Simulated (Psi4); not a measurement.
# CH4FGeN (SMILES [H]/N=[C](/F)[GeH3]) at wB97X-V/6-31G(d) (spherical functions)

Aim: the vertical singlet–triplet gap of CH4FGeN at wB97X-V/6-31G* (spherical functions), from 2 runs. 

Program for the calculation: Psi4 1.11.

## Step 1: Starting point

The species is CH4FGeN (8 atoms), meant as a singlet with charge 0. As SMILES, `[H]/N=[C](/F)[GeH3]`. The shape is that of a PBE0-D4/def2-TZVP optimisation.

Bond lengths: N1–C2 1.246 Å, C2–F3 1.346 Å, C2–Ge4 1.978 Å, N1–H5 1.016 Å, Ge4–H6 1.532 Å, Ge4–H7 1.534 Å, Ge4–H8 1.532 Å. Angles: N1–C2–F3 117.4°, N1–C2–Ge4 131.1°, F3–C2–Ge4 111.5°, C2–N1–H5 111.2°, C2–Ge4–H6 108.9°, C2–Ge4–H7 106.6°, C2–Ge4–H8 108.9°, H6–Ge4–H7 111.0°, H6–Ge4–H8 110.4°, H7–Ge4–H8 111.0°.

## Step 2: A single-point energy at wB97X-V/6-31G(d) (spherical functions)

Contents of input.json:

```json
{
  "schema_name": "qcschema_input",
  "schema_version": 1,
  "molecule": {
    "schema_name": "qcschema_molecule",
    "schema_version": 2,
    "symbols": ["N", "C", "F", "Ge", "H", "H", "H", "H"],
    "geometry": [3.58273176, 0.42008612, -0.65856955, 1.71606029, 0.05158952, 0.72867839, 2.14937449, -0.24018419, 3.21706975, -1.92733167, -0.19615357, -0.06708528, 3.05606509, 0.61491688, -2.49424951, -3.33763428, 1.90276523, 1.34227247, -2.17261813, 0.13530439, -2.93644543, -2.89260378, -2.79603877, 0.76288244],
    "molecular_charge": 0,
    "molecular_multiplicity": 1,
    "fix_symmetry": "c1"
  },
  "driver": "energy",
  "model": {
    "method": "wb97x-v",
    "basis": "6-31G*"
  },
  "keywords": {
    "puream": true,
    "e_convergence": 1e-09,
    "d_convergence": 1e-08,
    "scf_type": "pk",
    "dft_radial_points": 99,
    "dft_spherical_points": 590
  }
}
```

Launch:

```console
psi4 --qcschema input.json -n 1 --memory 2200MB
```

stdout:

```text
[...]
  Running in c1 symmetry.
[...]
  Nuclear repulsion =  257.992180007590889
[...]
  Multiplicity = 1
[...]
  Nalpha       = 29
  Nbeta        = 29
[...]
    Number of basis functions: 82
[...]
   @RKS iter   1: -2270.02019596690843   -2.31659e+00   3.29776e-02 ADIIS/DIIS
[...]
   @RKS iter  13: -2271.53005768682715   -2.72848e-12   2.90221e-09 DIIS
[...]
    Orbital Energies [Eh]
    ---------------------
    Doubly Occupied:
       1A   -398.574629     2A    -49.860964     3A    -44.375283
       4A    -44.374985     5A    -44.374949     6A    -24.779619
       7A    -14.420220     8A    -10.400413     9A     -6.363865
      10A     -4.535286    11A     -4.534506    12A     -4.534278
      13A     -1.353221    14A     -1.343662    15A     -1.343119
      16A     -1.342266    17A     -1.340723    18A     -1.340472
      19A     -1.048062    20A     -0.755313    21A     -0.705725
      22A     -0.620665    23A     -0.581236    24A     -0.567642
      25A     -0.490364    26A     -0.467769    27A     -0.457693
      28A     -0.415432    29A     -0.377718
[...]
  @RKS Final Energy: -2271.53005768682715
   => Energetics <=
    Nuclear Repulsion Energy =            257.9921800075908891
    One-Electron Energy =               -3674.3615023718421071
    Two-Electron Energy =                1223.2855965403996379
    DFT Exchange-Correlation Energy =     -78.6839989771140296
    Empirical Dispersion Energy =           0.0000000000000000
    VV10 Nonlocal Energy =                  0.2376671141385469
    Total Energy =                      -2271.5300576868271492
[...]
 Multipole Moments:
 ------------------------------------------------------------------------------------
     Multipole            Electronic (a.u.)      Nuclear  (a.u.)        Total (a.u.)
 ------------------------------------------------------------------------------------
 L = 1.  Multiply by 2.5417464519 to convert [e a0] to [Debye]
 Dipole X            :         -5.8111675            4.8042873           -1.0068802
 Dipole Y            :         -0.6766718            0.6620271           -0.0146447
 Dipole Z            :          0.8186702           -1.4420851           -0.6234149
 Magnitude           :                                                    1.1843430
[...]
```

The result, in JSON:

```text
{
 "driver": "energy",
 "model": {
  "method": "wb97x-v",
  "basis": "6-31G*"
 },
 "success": true,
 "return_result": -2271.530057686827,
 "properties": {
  "calcinfo_nbasis": 82,
  "calcinfo_nmo": 82,
  "calcinfo_nalpha": 29,
  "calcinfo_nbeta": 29,
  "calcinfo_natom": 8,
  "nuclear_repulsion_energy": 257.9921800075909,
  "return_energy": -2271.530057686827,
  "scf_one_electron_energy": -3674.361502371842,
  "scf_two_electron_energy": 1223.2855965403996,
  "scf_vv10_energy": 0.23766711413854688,
  "scf_xc_energy": -78.68399897711403,
  "scf_dipole_moment": [-1.0068801824367002, -0.014644736999349428, -0.6234149160105393],
  "scf_total_energy": -2271.530057686827,
  "scf_iterations": 13
 }
}
```

It took 92 s on 1 thread of Intel Xeon 6975P-C (Granite Rapids), shared host; peak memory 1.2 GiB.

## Step 3: The triplet

Contents of input.in:

```
memory 2200 mb

molecule {
  0 3
  N      1.895900     0.222300    -0.348500
  C      0.908100     0.027300     0.385600
  F      1.137400    -0.127100     1.702400
  Ge    -1.019900    -0.103800    -0.035500
  H      1.617200     0.325400    -1.319900
  H     -1.766200     1.006900     0.710300
  H     -1.149700     0.071600    -1.553900
  H     -1.530700    -1.479600     0.403700
  symmetry c1
  no_reorient
  no_com
}

set {
  reference            uks
  puream               true
  e_convergence        1e-09
  d_convergence        1e-08
  scf_type             pk
  dft_radial_points    99
  dft_spherical_points 590
  maxiter              100
}

E, wfn = energy("wb97x-v/6-31G*", return_wfn=True)
print_variables()
```

Launch:

```console
psi4 -i input.in -o input.out -n 1
```

input.out:

```text
[...]
  Running in c1 symmetry.
[...]
  Nuclear repulsion =  257.992179624617791
[...]
  Multiplicity = 3
[...]
  Nalpha       = 30
  Nbeta        = 28
[...]
    Number of basis functions: 82
[...]
   @UKS iter   1: -2269.91936296419590   -2.21576e+00   3.25010e-02 ADIIS/DIIS
[...]
   @UKS iter  16: -2271.34173273737906   -6.82121e-12   6.84844e-09 DIIS
[...]
   @S^2 Observed:                2.007358265E+00
[...]
    Orbital Energies [Eh]
    ---------------------
    Alpha Occupied:
       1A   -398.572358     2A    -49.857605     3A    -44.372581
       4A    -44.371640     5A    -44.371298     6A    -24.763695
       7A    -14.462194     8A    -10.351365     9A     -6.361188
      10A     -4.534251    11A     -4.531495    12A     -4.530388
      13A     -1.344505    14A     -1.341295    15A     -1.340299
      16A     -1.337523    17A     -1.337050    18A     -1.334576
      19A     -1.076674    20A     -0.760782    21A     -0.709249
      22A     -0.626374    23A     -0.585348    24A     -0.578196
      25A     -0.508612    26A     -0.467899    27A     -0.457820
      28A     -0.451228    29A     -0.422269    30A     -0.190066
    Alpha Virtual:
[...]
  @UKS Final Energy: -2271.34173273737906
   => Energetics <=
    Nuclear Repulsion Energy =            257.9921796246177905
    One-Electron Energy =               -3674.4129783475964359
    Two-Electron Energy =                1223.5428137963249355
    DFT Exchange-Correlation Energy =     -78.7012892411297429
    Empirical Dispersion Energy =           0.0000000000000000
    VV10 Nonlocal Energy =                  0.2375414304046307
    Total Energy =                      -2271.3417327373790613
  UHF NO Occupations:
  HONO-2 :   28  A 1.9980649
  HONO-1 :   29  A 1.0000000
[...]
 Multipole Moments:
 ------------------------------------------------------------------------------------
     Multipole            Electronic (a.u.)      Nuclear  (a.u.)        Total (a.u.)
 ------------------------------------------------------------------------------------
 L = 1.  Multiply by 2.5417464519 to convert [e a0] to [Debye]
 Dipole X            :         11.8427918          -12.3015502           -0.4587583
 Dipole Y            :          5.3941158           -5.3314843            0.0626315
 Dipole Z            :        -24.0488715           23.2434424           -0.8054291
 Magnitude           :                                                    0.9290307
[...]
```

Wall time 1.9 min (1 thread of Intel Xeon 6975P-C (Granite Rapids), shared host); peak memory 1.2 GiB.

## Step 4: Outcome

At wB97X-V/6-31G* (spherical functions):

```
                                        quantity           value
                           singlet: total energy  -2271.53006 Eh
                          singlet: dipole moment          3.01 D
                            singlet: HOMO energy       -10.28 eV
                            singlet: LUMO energy         2.17 eV
                          singlet: HOMO–LUMO gap        12.44 eV
                           triplet: total energy  -2271.34173 Eh
                          triplet: dipole moment          2.36 D
     triplet: HOMO energy (highest over α and β)        -5.17 eV
      triplet: LUMO energy (lowest over α and β)        -2.88 eV
                                   triplet: ⟨S²⟩           2.007
vertical energy of the triplet above the singlet        5.125 eV
```

At this shape the triplet lies 5.12 eV (118 kcal/mol) above the singlet.
